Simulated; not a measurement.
# Sc3Cu2: one candidate of a structure search

The task: take a trial cell of Sc3Cu2 to zero force and stress.

Computed with an electronic-structure code (DFT PBE, scalar-relativistic, plane waves, PAW, unless a step's input says otherwise).

## Step 1: The structure to begin with

It takes space group Pm-3m (No. 221, cubic). The conventional cell has a = 4.517 Å, b = 4.517 Å, c = 4.517 Å, α = 90.00°, β = 90.00°, γ = 90.00°. Sc (site symmetry 4/mmm) has 2 Cu at 2.26 Å as nearest neighbours. Around Cu (site symmetry m-3m) lie 12 Sc at 3.19 Å. Cu (site symmetry m-3m) is surrounded by 6 Sc at 2.26 Å.

Coordinates:

```cif
data_structure
_symmetry_space_group_name_H-M 'P 1'
_symmetry_Int_Tables_number 1
_cell_length_a 4.5165
_cell_length_b 4.5165
_cell_length_c 4.5165
_cell_angle_alpha 90.000
_cell_angle_beta 90.000
_cell_angle_gamma 90.000
_cell_volume 92.13
loop_
_atom_site_label
_atom_site_type_symbol
_atom_site_fract_x
_atom_site_fract_y
_atom_site_fract_z
_atom_site_occupancy
Sc1 Sc 0.00000 0.50000 0.50000 1
Sc2 Sc 0.50000 0.00000 0.50000 1
Sc3 Sc 0.50000 0.50000 0.00000 1
Cu1 Cu 0.00000 0.00000 0.00000 1
Cu2 Cu 0.50000 0.50000 0.50000 1
```

Recipe of the guess: random cell by space group and Wyckoff sites (Pm-3m, No. 221). Lengths come from tabulated atomic sizes and are only a guess.

## Step 2: Probe: one point on a coarse mesh

The input, input.yaml:

```yaml
crystal:
  lattice:
    - [4.51654685, 0.0, 0.0]
    - [0.0, 4.51654685, 0.0]
    - [0.0, 0.0, 4.51654685]
  atoms:
    - { symbol: Sc, position: [0.0, 0.5, 0.5] }
    - { symbol: Sc, position: [0.5, 0.0, 0.5] }
    - { symbol: Sc, position: [0.5, 0.5, 0.0] }
    - { symbol: Cu, position: [0.0, 0.0, 0.0] }
    - { symbol: Cu, position: [0.5, 0.5, 0.5] }
basis:
  ecutwfc: 420
kpoints:
  mp_grid: { grid: [4, 4, 4] }
hamiltonian:
  xc: pbe
scf:
  occupations: { method: gaussian, width: 0.1 }
  lower_state_search: "off"
output:
  forces: true
  stress: true
  eigenvalues: true
```

Launch:

```console
> dft run input.yaml --threads 1 --pin off --max-ram 2560MiB --backend cpu --events-out ev --progress --plain --runs-dir out
```

The log of the run, cut to the lines that bear on the results:

```text
Warning: RAYON_NUM_THREADS=1 ignored (pool sized by the plan → 1); use --threads N
[...]
Pseudopotentials: kind: paw
Pseudopotential: Sc, paw, valence charge 11, recommended cutoff 420 eV (normal), Sc.paw
Pseudopotential: Cu, paw, valence charge 19, recommended cutoff 420 eV (normal), Cu.paw
Functional definition: PBE
[...]
Crystal: 5 atoms, lattice volume = 92.134 Å³
Basis set: ecut = 420 eV, 1791 PW (Γ), exchange–correlation on 64×64×64 points (8 copies of the dense FFT grid, shifted against one another)
Bands: 43, of which v1, the nominal top of the filled ones, is band 36 counted from 1 (35 counted from 0)
Symmetry: 48 space group operations
Space group: Pm-3m (ITA 221), of the structure as read, at distance tolerance 4.5e-5 Å
k-points: 10 of 64
[...]
SCF iter   1: F=—  HF=-19654.537987 eV  |F-HF|=—  |Δ(HF+E_count)|=         —  Δρ=1.47e-2  dr2=4.36e-1  ethr=1.77e-3  ⟨swp⟩=4.7  Hψ=1426  notcnv=0
[...]
SCF iter  10: F=-19654.464274 eV  HF=-19654.464274 eV  |F-HF|=3.20e-9  |Δ(HF+E_count)|=   1.34e-8  Δρ=1.77e-6  dr2=4.62e-9  ethr=1.41e-10  ⟨swp⟩=8.2  Hψ=1421  notcnv=0
[...]
SCF converged after 10 iterations
Free energy (F): -19654.464274 eV
[...]
E sigma→0 (E₀):  -19654.435378 eV
Entropy (-TS):   -0.057793 eV (-11.559 meV/atom)
Fermi energy:    12.020817 eV
[...]
--- Forces (eV/Å), atoms counted from 1 ---
  atom   1  Sc     0.00000000     0.00000000    -0.00000000
  atom   2  Sc     0.00000000    -0.00000000     0.00000000
  atom   3  Sc     0.00000000    -0.00000000     0.00000000
  atom   4  Cu     0.00000000     0.00000000     0.00000000
  atom   5  Cu     0.00000000    -0.00000000     0.00000000
[...]
--- Stress (GPa, compression-positive) ---
       21.908766       0.000000       0.000000
        0.000000      21.908766       0.000000
        0.000000      -0.000000      21.908766
  P = ⅓ Tr σ = 21.9088 GPa (219.088 kbar)
--- Band table (eV; the first three rows and the last of 10) ---
[...]
```

Run time: 5 s. Hardware: 1 thread of Intel Xeon at 2.70GHz, shared host; peak memory 0.39 GiB.

Read-out: pressure 21.9 GPa, largest force 0.00 eV/Å, gap on this mesh none (metal). A guess like this is first relaxed loosely on the coarse mesh.

## Step 3: Rough relaxation on the coarse mesh

input.yaml: that of step 2 with these lines changed.

```diff
@@ -24 +24,6 @@
   eigenvalues: true
+relax:
+  adjacent_minimum: "off"
+  f_tol: 0.04
+  max_steps: 70
+  cell: { stress_tol: 0.4 }
```

Launch:

```console
> dft run input.yaml --threads 1 --pin off --max-ram 2560MiB --backend cpu --events-out ev --progress --plain --runs-dir out
```

The log of the run:

```text
Warning: RAYON_NUM_THREADS=1 ignored (pool sized by the plan → 1); use --threads N
Engine: dft, x86_64-unknown-linux-gnu
[... 4 set-up lines as earlier in the session ...]
  parameter kappa = 0.804
  parameter beta = 0.06672455060314922
  exchange = pbe_x(kappa = kappa, mu = beta*pi^2/3)
  correlation = pbe_c(beta = beta)
Crystal: 5 atoms, lattice volume = 92.134 Å³
Basis set: ecut = 420 eV, 1791 PW (Γ), exchange–correlation on 64×64×64 points (8 copies of the dense FFT grid, shifted against one another)
Bands: 43, of which v1, the nominal top of the filled ones, is band 36 counted from 1 (35 counted from 0)
[... 2 set-up lines as earlier in the session ...]
k-points: 10 of 64
Non-local potential: Sc, projectors of the file, l = 0: 3, l = 1: 2, l = 2: 3, l = 3: 1
Non-local potential: Cu, projectors of the file, l = 0: 3, l = 1: 2, l = 2: 3, l = 3: 1
PAW form: soft (Blöchl's): semilocal exchange-correlation on the pseudo side does not see the compensation charge
PAW one-centre angular grid: Sc, 590 points (default); XC on 64 Gauss nodes
PAW one-centre angular grid: Cu, 590 points (default); XC on 64 Gauss nodes
Initial density: superposition of atomic densities (neutral atoms: chi_scale 0, normalization atom), corrected by the library's trained network
Initial wavefunctions: pseudopotential atomic-orbital guess
Functional: x = pbe(κ = 0.804, μ = 0.2195149727645171), c = pbe(β = 0.06672455060314922)
SCF iter   1: F=—  HF=-19654.537987 eV  |F-HF|=—  |Δ(HF+E_count)|=         —  Δρ=1.47e-2  dr2=4.36e-1  ethr=1.77e-3  ⟨swp⟩=4.7  Hψ=1426  notcnv=0
preconditioner: auto → Kerker (q_TF=auto, 2.612 Å⁻¹)  [metal: Δε(μ)=0.073 eV  Ē_g=4.780 eV  σ=0.100 eV  W_gap=0.38  n_scr=26 (ndim 8)  ℏωp=21.5 eV  f_vac=0.000  D(μ)=8.77/eV (n_scr^D=92)]
SCF iter   2: F=—  HF=-19654.485770 eV  |F-HF|=—  |Δ(HF+E_count)|=   5.22e-2  Δρ=6.72e-3  dr2=1.14e-1  ethr=6.14e-4  ⟨swp⟩=1.9  Hψ=542  notcnv=0  defer=3
SCF iter   3: F=—  HF=-19654.468790 eV  |F-HF|=—  |Δ(HF+E_count)|=   1.70e-2  Δρ=5.68e-3  dr2=2.36e-2  ethr=1.61e-4  ⟨swp⟩=2.0  Hψ=624  notcnv=0  defer=4
SCF iter   4: F=—  HF=-19654.464343 eV  |F-HF|=—  |Δ(HF+E_count)|=   4.45e-3  Δρ=1.02e-3  dr2=4.83e-4  ethr=3.33e-5  ⟨swp⟩=2.0  Hψ=562  notcnv=0  defer=3
SCF iter   5: F=—  HF=-19654.464429 eV  |F-HF|=—  |Δ(HF+E_count)|=   8.59e-5  Δρ=3.90e-4  dr2=1.75e-4  ethr=6.80e-7  ⟨swp⟩=2.0  Hψ=787  notcnv=0  defer=8
SCF iter   6: F=—  HF=-19654.464423 eV  |F-HF|=—  |Δ(HF+E_count)|=   5.16e-6  Δρ=4.14e-4  dr2=9.54e-5  ethr=2.47e-7  ⟨swp⟩=2.0  Hψ=722  notcnv=0  defer=8
SCF iter   7: F=—  HF=-19654.464274 eV  |F-HF|=—  |Δ(HF+E_count)|=   1.49e-4  Δρ=5.28e-5  dr2=4.94e-6  ethr=1.34e-7  ⟨swp⟩=2.0  Hψ=702  notcnv=0  defer=8
SCF iter   8: F=—  HF=-19654.464275 eV  |F-HF|=—  |Δ(HF+E_count)|=   5.41e-7  Δρ=3.26e-5  dr2=1.91e-6  ethr=6.96e-9  ⟨swp⟩=2.0  Hψ=571  notcnv=0  defer=8
SCF iter   9: F=—  HF=-19654.464274 eV  |F-HF|=—  |Δ(HF+E_count)|=   1.37e-7  Δρ=8.59e-6  dr2=1.26e-7  ethr=2.69e-9  ⟨swp⟩=1.5  Hψ=442  notcnv=0  defer=8
SCF iter  10: F=-19654.464274 eV  HF=-19654.464274 eV  |F-HF|=3.20e-9  |Δ(HF+E_count)|=   1.34e-8  Δρ=1.77e-6  dr2=4.62e-9  ethr=1.41e-10  ⟨swp⟩=8.2  Hψ=1421  notcnv=0
SCF 1 converged in 10 iterations: F = -19654.464274 eV  dr2 = 4.62e-9
relax step   1: F+E_penalty+E_count = -19654.46427443 eV  Δ(F+E_penalty+E_count) = +0.000e0 eV  max|allowed force component| = 1.693e-28 eV/Å  Δτ_max = 0.0000 Å  P = +21.909 GPa  Ω = 92.134 Å³  (10 SCF iters, dr2 threshold 1.00e-7 eV, accepted)
Crystal: 5 atoms, lattice volume = 106.276 Å³
Basis set: ecut = 420 eV, 2103 PW (Γ), exchange–correlation on 64×64×64 points (8 copies of the dense FFT grid, shifted against one another)
Initial density: handed on by an earlier stage of this run
Initial wavefunctions: those handed on with the density
SCF iter   1: F=—  HF=-19656.166604 eV  |F-HF|=—  |Δ(HF+E_count)|=         —  Δρ=5.34e-2  dr2=2.89e0  ethr=3.10e-3  ⟨swp⟩=8.8  Hψ=1825  notcnv=0
preconditioner: auto → Kerker (q_TF=auto, 2.551 Å⁻¹)  [metal: Δε(μ)=0.074 eV  Ē_g=4.913 eV  σ=0.100 eV  W_gap=0.36  n_scr=26 (ndim 8)  ℏωp=20.1 eV  f_vac=0.000  D(μ)=10.77/eV (n_scr^D=146)]
SCF iter   2: F=—  HF=-19656.072758 eV  |F-HF|=—  |Δ(HF+E_count)|=   9.38e-2  Δρ=5.86e-2  dr2=1.92e0  ethr=3.10e-3  ⟨swp⟩=3.0  Hψ=918  notcnv=0  defer=12
SCF iter   3: F=—  HF=-19655.708955 eV  |F-HF|=—  |Δ(HF+E_count)|=   3.64e-1  Δρ=7.66e-3  dr2=1.30e-1  ethr=2.71e-3  ⟨swp⟩=2.1  Hψ=722  notcnv=0  defer=14
SCF iter   4: F=—  HF=-19655.691731 eV  |F-HF|=—  |Δ(HF+E_count)|=   1.72e-2  Δρ=1.83e-2  dr2=2.36e-1  ethr=1.83e-4  ⟨swp⟩=2.1  Hψ=634  notcnv=0  defer=14
SCF iter   5: F=—  HF=-19655.672504 eV  |F-HF|=—  |Δ(HF+E_count)|=   1.92e-2  Δρ=4.59e-3  dr2=1.11e-2  ethr=1.83e-4  ⟨swp⟩=2.0  Hψ=650  notcnv=0  defer=12
SCF iter   6: F=—  HF=-19655.678690 eV  |F-HF|=—  |Δ(HF+E_count)|=   6.19e-3  Δρ=6.16e-3  dr2=3.77e-2  ethr=1.56e-5  ⟨swp⟩=2.0  Hψ=594  notcnv=0  defer=12
SCF iter   7: F=—  HF=-19655.674032 eV  |F-HF|=—  |Δ(HF+E_count)|=   4.66e-3  Δρ=1.63e-3  dr2=2.62e-3  ethr=1.56e-5  ⟨swp⟩=2.0  Hψ=575  notcnv=0  defer=12
SCF iter   8: F=—  HF=-19655.673791 eV  |F-HF|=—  |Δ(HF+E_count)|=   2.41e-4  Δρ=5.49e-4  dr2=2.90e-4  ethr=3.69e-6  ⟨swp⟩=1.4  Hψ=462  notcnv=0  defer=12
SCF iter   9: F=—  HF=-19655.673777 eV  |F-HF|=—  |Δ(HF+E_count)|=   1.42e-5  Δρ=1.34e-4  dr2=1.43e-5  ethr=4.09e-7  ⟨swp⟩=2.0  Hψ=513  notcnv=0  defer=12
SCF iter  10: F=-19655.673775 eV  HF=-19655.673776 eV  |F-HF|=2.92e-7  |Δ(HF+E_count)|=   1.19e-6  Δρ=1.82e-5  dr2=3.11e-7  ethr=7.04e-10  ⟨swp⟩=8.9  Hψ=1904  notcnv=0
SCF 2 converged in 10 iterations: F = -19655.673775 eV  dr2 = 3.11e-7
relax step   2: F+E_penalty+E_count = -19655.67377550 eV  Δ(F+E_penalty+E_count) = -1.210e0 eV  max|allowed force component| = 2.046e-29 eV/Å  Δτ_max = 0.0000 Å  P = +7.044 GPa  Ω = 106.276 Å³  energy of the carried Pulay correction = -3.847e-3 eV  (10 SCF iters, dr2 threshold 5.00e-7 eV, accepted)
Crystal: 5 atoms, lattice volume = 114.592 Å³
Basis set: ecut = 420 eV, 2205 PW (Γ), exchange–correlation on 64×64×64 points (8 copies of the dense FFT grid, shifted against one another)
iter 1 solved again at ethr=1.14e-3 eV; its pass at ethr=3.10e-3 eV (dr2=8.13e-1 eV) is discarded
SCF iter   1: F=—  HF=-19656.012190 eV  |F-HF|=—  |Δ(HF+E_count)|=         —  Δρ=2.78e-2  dr2=8.31e-1  ethr=1.14e-3  ⟨swp⟩=1.0  Hψ=1996  notcnv=0
preconditioner: auto → Kerker (q_TF=auto, 2.519 Å⁻¹)  [metal: Δε(μ)=0.027 eV  Ē_g=4.282 eV  σ=0.100 eV  W_gap=0.15  n_scr=26 (ndim 8)  ℏωp=19.3 eV  f_vac=0.000  D(μ)=10.84/eV (n_scr^D=146)]
SCF iter   2: F=—  HF=-19655.911626 eV  |F-HF|=—  |Δ(HF+E_count)|=   1.01e-1  Δρ=5.95e-3  dr2=3.35e-2  ethr=1.14e-3  ⟨swp⟩=2.2  Hψ=656  notcnv=0
SCF iter   3: F=—  HF=-19655.891376 eV  |F-HF|=—  |Δ(HF+E_count)|=   2.02e-2  Δρ=4.47e-3  dr2=3.98e-2  ethr=4.72e-5  ⟨swp⟩=2.0  Hψ=884  notcnv=0
SCF iter   4: F=—  HF=-19655.884577 eV  |F-HF|=—  |Δ(HF+E_count)|=   6.80e-3  Δρ=1.29e-3  dr2=9.25e-4  ethr=4.72e-5  ⟨swp⟩=2.0  Hψ=566  notcnv=0
SCF iter   5: F=—  HF=-19655.885283 eV  |F-HF|=—  |Δ(HF+E_count)|=   7.06e-4  Δρ=9.32e-4  dr2=7.69e-4  ethr=1.30e-6  ⟨swp⟩=2.0  Hψ=761  notcnv=0
SCF iter   6: F=—  HF=-19655.885207 eV  |F-HF|=—  |Δ(HF+E_count)|=   7.61e-5  Δρ=5.07e-4  dr2=2.51e-4  ethr=1.08e-6  ⟨swp⟩=2.0  Hψ=545  notcnv=0
SCF iter   7: F=—  HF=-19655.885480 eV  |F-HF|=—  |Δ(HF+E_count)|=   2.73e-4  Δρ=1.29e-4  dr2=2.35e-5  ethr=3.54e-7  ⟨swp⟩=2.0  Hψ=482  notcnv=0
SCF iter   8: F=—  HF=-19655.885478 eV  |F-HF|=—  |Δ(HF+E_count)|=   2.15e-6  Δρ=2.12e-5  dr2=5.31e-7  ethr=3.31e-8  ⟨swp⟩=2.0  Hψ=524  notcnv=0
SCF iter   9: F=-19655.885478 eV  HF=-19655.885478 eV  |F-HF|=5.95e-8  |Δ(HF+E_count)|=  2.69e-10  Δρ=8.65e-6  dr2=6.73e-8  ethr=7.04e-10  ⟨swp⟩=8.4  Hψ=1674  notcnv=0
SCF 3 converged in 9 iterations: F = -19655.885478 eV  dr2 = 6.73e-8
relax step   3: F+E_penalty+E_count = -19655.88547763 eV  Δ(F+E_penalty+E_count) = -2.117e-1 eV  max|allowed force component| = 5.107e-29 eV/Å  Δτ_max = 0.0000 Å  P = +1.462 GPa  Ω = 114.592 Å³  energy of the carried Pulay correction = -5.866e-3 eV  (9 SCF iters, dr2 threshold 5.00e-7 eV, accepted)
[... 12 lines left out ...]
relax step   4: F+E_penalty+E_count = -19655.89664795 eV  Δ(F+E_penalty+E_count) = -1.117e-2 eV  max|allowed force component| = 3.276e-29 eV/Å  Δτ_max = 0.0000 Å  P = +0.121 GPa  Ω = 116.990 Å³  energy of the carried Pulay correction = -6.418e-3 eV  (7 SCF iters, dr2 threshold 5.00e-7 eV, accepted)
[... 13 lines left out ...]
relax step   5: F+E_penalty+E_count = -19655.91536192 eV  Δ(F+E_penalty+E_count) = -1.871e-2 eV  max|allowed force component| = 7.192e-29 eV/Å  Δτ_max = 0.0000 Å  P = +0.495 GPa  Ω = 116.990 Å³  stress off target by 4.95e-1 GPa  SCF on the basis re-selected at this cell (its energy is not comparable with the rows above)  (8 SCF iters)
[... 13 lines left out ...]
relax step   6: F+E_penalty+E_count = -19655.91672853 eV  Δ(F+E_penalty+E_count) = -1.367e-3 eV  max|allowed force component| = 3.218e-29 eV/Å  Δτ_max = 0.0000 Å  P = +0.064 GPa  Ω = 117.896 Å³  energy of the carried Pulay correction = -2.057e-4 eV  (7 SCF iters, dr2 threshold 5.00e-7 eV, accepted)
iter 1 solved again at ethr=3.81e-7 eV; its pass at ethr=3.10e-3 eV (dr2=2.70e-4 eV) is discarded
SCF iter   1: F=—  HF=-19655.916971 eV  |F-HF|=—  |Δ(HF+E_count)|=         —  Δρ=9.07e-5  dr2=3.33e-7  ethr=3.81e-7  ⟨swp⟩=3.0  Hψ=2489  notcnv=0
eigensolver tolerance schedule: the retry pair's looser diagonalisation over-reported the residual by 810.00 of it (diagonalisation noise at 0.11 of the residual, at the tolerance the schedule requests for it); recorded, not acted on — ethr = c·dr2/N_el stays at c = 1.0e-1
preconditioner: auto → Kerker (q_TF=auto, 2.507 Å⁻¹)  [metal: Δε(μ)=0.039 eV  Ē_g=3.845 eV  σ=0.100 eV  W_gap=0.22  n_scr=26 (ndim 8)  ℏωp=19.0 eV  f_vac=0.000  D(μ)=10.88/eV (n_scr^D=146)]
SCF iter   2: F=—  HF=-19655.916964 eV  |F-HF|=—  |Δ(HF+E_count)|=   7.00e-6  Δρ=4.67e-5  dr2=1.89e-7  ethr=4.70e-10  ⟨swp⟩=2.1  Hψ=677  notcnv=0
SCF iter   3: F=—  HF=-19655.916980 eV  |F-HF|=—  |Δ(HF+E_count)|=   1.62e-5  Δρ=8.31e-6  dr2=2.94e-8  ethr=2.66e-10  ⟨swp⟩=2.0  Hψ=554  notcnv=0
SCF iter   4: F=—  HF=-19655.916981 eV  |F-HF|=—  |Δ(HF+E_count)|=   1.01e-7  Δρ=2.58e-6  dr2=4.39e-9  ethr=4.14e-11  ⟨swp⟩=2.0  Hψ=771  notcnv=0
iter 5 did not close the SCF: its close was put off for the readings that it lacked (scf_convergence_deferred on its scf_iter line)
SCF iter   5: F=-19655.916981 eV  HF=-19655.916981 eV  |F-HF|=4.98e-10  |Δ(HF+E_count)|=   3.87e-8  Δρ=6.98e-7  dr2=8.82e-10  ethr=6.18e-12  ⟨swp⟩=2.0  Hψ=552  notcnv=0
SCF iter   6: F=-19655.916981 eV  HF=-19655.916981 eV  |F-HF|=9.28e-10  |Δ(HF+E_count)|=  6.18e-11  Δρ=9.77e-7  dr2=6.69e-10  ethr=1.24e-12  ⟨swp⟩=2.3  Hψ=1447  notcnv=0
SCF 7 converged in 6 iterations: F = -19655.916981 eV  dr2 = 6.69e-10
relax step   7: F+E_penalty+E_count = -19655.91698054 eV  Δ(F+E_penalty+E_count) = -2.520e-4 eV  max|allowed force component| = 1.929e-29 eV/Å  Δτ_max = 0.0000 Å  P = +0.059 GPa  Ω = 117.896 Å³  stress off target by 5.93e-2 GPa  SCF on the basis re-selected at this cell (its energy is not comparable with the rows above)  (6 SCF iters)
basis re-selected at this cell: Δ(F+E_penalty+E_count) = -2.520e-4 eV, ΔP = -0.005 GPa vs the last step (what re-selecting the basis moved, of the pressure what is left beyond the Pulay correction that the steps carried, after the strain that the cell walked since its last selection, with what the two solves' SCF thresholds leave and, on support functions, any second-order correction that the steps lacked; it is no measure of the basis error at this ecutwfc). This SCF's stress stands 5.93e-2 GPa from its target on what of the cell is left free (relax.cell.stress_tol is 4.00e-1 GPa) and its largest allowed force component is 1.93e-29 eV/Å (relax.f_tol is 4.00e-2 eV/Å): within both
SCF converged after 6 iterations
Free energy (F): -19655.916981 eV
Harris-Foulkes:  -19655.916981 eV  (|F-HF|=9.28e-10)
Internal energy: -19655.862597 eV  (E = F + TS)
E sigma→0 (E₀):  -19655.889789 eV
Entropy (-TS):   -0.054383 eV (-10.877 meV/atom)
Fermi energy:    8.855756 eV
--- Per-component energies (eV) ---
  E_band       = -1572.393534
  E_kinetic    = 1378.610502
  E_local      = -14163.450932  (includes V_loc(G=0)·N_el)
  E_nonlocal   = 1021.879539
  E_hartree    = 6024.468852
  E_xc         = -489.343447
  E_vxc        = -614.735754  (∫ρ·V_xc dr)
  E_paw        = -6187.481333  (= ΣΔE_a)
  E_vpaw       = -1243.635952  (= ΣTr[D̂ρ^β])
  E_aug_tail   = 0.000626  (compensation charges beyond the density's cutoff)
  E_ewald      = -7240.546404
  E_smearing   = -0.054383  (= −TS)
  E_closure    = 0.000000  (closes the sum)
  Σ components = -19655.916981   (vs F -19655.916981, Δ=0.00e0)
--- Forces (eV/Å), atoms counted from 1 ---
  atom   1  Sc     0.00000000    -0.00000000    -0.00000000
  atom   2  Sc     0.00000000    -0.00000000    -0.00000000
  atom   3  Sc     0.00000000    -0.00000000     0.00000000
  atom   4  Cu    -0.00000000     0.00000000     0.00000000
  atom   5  Cu     0.00000000     0.00000000    -0.00000000
  max |Σ_I F_I| component: 5.08e-29 eV/Å
--- Stress (GPa, compression-positive) ---
        0.059261      -0.000000      -0.000000
       -0.000000       0.059261      -0.000000
       -0.000000      -0.000000       0.059261
  P = ⅓ Tr σ = 0.0593 GPa (0.593 kbar)
--- Band table (eV; the first three rows and the last of 10) ---
  k-point 0: bands = ["-105.2749", "-103.1850", "-62.6220", "-62.6220", "-62.6220", "-60.5667", "-60.5667", "-60.5667", "-41.1691", "-41.1412", "-41.1412", "-19.8598", "-19.8598", "-19.8598", "-19.8048", "-19.8048", "-19.8048", "-19.6521", "-19.6521", "-19.6521", "2.7514", "4.1964", "4.1964", "4.2995", "4.2995", "4.2995", "5.7793", "6.4628", "6.4628", "6.6379", "6.6379", "6.6379", "8.8456", "8.8456", "9.3507", "9.3507", "9.3507", "9.4125", "9.4125", "9.4125", "10.8320", "10.8320", "10.8320"]
  k-point 1: bands = ["-105.2749", "-103.1850", "-62.6220", "-62.6220", "-62.6220", "-60.5667", "-60.5667", "-60.5667", "-41.1654", "-41.1443", "-41.1411", "-19.8497", "-19.8497", "-19.8472", "-19.8087", "-19.8087", "-19.8057", "-19.6749", "-19.6587", "-19.6587", "3.1438", "4.2021", "4.3098", "4.3370", "4.3681", "4.3681", "5.7506", "6.5125", "6.5462", "6.6336", "6.6336", "6.6416", "7.8558", "9.0800", "9.0800", "9.1162", "9.2683", "9.2683", "9.4851", "9.5041", "10.6755", "10.7873", "10.9074"]
  k-point 2: bands = ["-105.2749", "-103.1850", "-62.6221", "-62.6220", "-62.6220", "-60.5667", "-60.5667", "-60.5667", "-41.1598", "-41.1493", "-41.1411", "-19.8349", "-19.8349", "-19.8301", "-19.8169", "-19.8169", "-19.8065", "-19.7022", "-19.6657", "-19.6657", "3.6915", "4.2076", "4.3202", "4.4412", "4.4412", "4.7885", "5.0167", "6.5598", "6.6255", "6.6255", "6.6453", "6.7539", "7.5856", "8.8957", "8.8957", "8.9722", "9.0993", "9.0993", "9.5717", "9.5806", "10.1900", "10.4979", "10.8103"]
  k-point 9: bands = ["-105.2749", "-103.1850", "-62.6221", "-62.6221", "-62.6221", "-60.5667", "-60.5667", "-60.5667", "-41.1492", "-41.1492", "-41.1492", "-19.8796", "-19.8796", "-19.8796", "-19.8411", "-19.7569", "-19.7569", "-19.7569", "-19.6311", "-19.6311", "4.5730", "4.5730", "4.5730", "4.7036", "4.7036", "6.1711", "6.1836", "6.1836", "6.1836", "6.3293", "6.7322", "6.7322", "7.2483", "7.2483", "7.2483", "8.8326", "8.8326", "8.8326", "9.8914", "9.8914", "9.8914", "10.3525", "10.3525"]
--- Relaxed structure (5 steps of the walk, 5 accepted, 2 SCFs on fresh bases) ---
  F+E_penalty+E_count = -19655.91698054 eV   max|allowed force component| = 1.929e-29 eV/Å   (the final SCF, on the basis selected at the relaxed cell)
  cell:  # Å, volume = 117.8957 Å³
    - [4.9034225210926765, 1.9339546524888496e-33, -2.3111159332646827e-33]
    - [3.932106969790607e-34, 4.9034225210926765, -2.5679065925163143e-34]
    - [-1.7975346147614202e-33, -2.5679065925163143e-34, 4.9034225210926765]
  atoms:
    - { symbol: Sc, position: [-1.3969581085856333e-35, 0.5, 0.5] }
    - { symbol: Sc, position: [0.5, 4.7083484739077006e-36, 0.5] }
    - { symbol: Sc, position: [0.5, 0.5, -8.439492548079402e-37] }
    - { symbol: Cu, position: [3.633423633824985e-35, -8.439492548410066e-37, 2.7095212916555995e-36] }
    - { symbol: Cu, position: [0.5, 0.5, 0.5] }
```

Run time: 31 s. Hardware: 1 thread of Intel Xeon at 2.70GHz, shared host; peak memory 0.42 GiB.

Relaxation path:

```
step  E - E(step 1) (eV/cell)  largest force component (eV/Å)  pressure (GPa)  volume (Å³)
   1                   0.0000                          0.0000           21.91        92.13
   2                  -1.2095                          0.0000            7.04       106.28
   3                  -1.4212                          0.0000            1.46       114.59
   4                  -1.4324                          0.0000            0.12       116.99
   5                  -1.4511                          0.0000            0.49       116.99
   6                  -1.4525                          0.0000            0.06       117.90
   7                  -1.4527                          0.0000            0.06       117.90
```

Step 1 is the start. Steps 5, 7 each repeat the geometry before them on a plane-wave basis chosen anew, so the energy can jump there without any move.

|  | before | after | change |
| --- | --- | --- | --- |
| a (Å) | 4.517 | 4.903 | +8.6 % |
| b (Å) | 4.517 | 4.903 | +8.6 % |
| c (Å) | 4.517 | 4.903 | +8.6 % |
| volume (Å³/atom) | 18.43 | 23.58 | +28.0 % |
| shortest distance (Å) | 2.258 | 2.452 | +8.6 % |
| space group (0.01 Å) | Pm-3m | Pm-3m | same |

The run keeps the 48 symmetry operations of the start, so it could not have lowered the symmetry.

(Continued in part 2 of 2.)
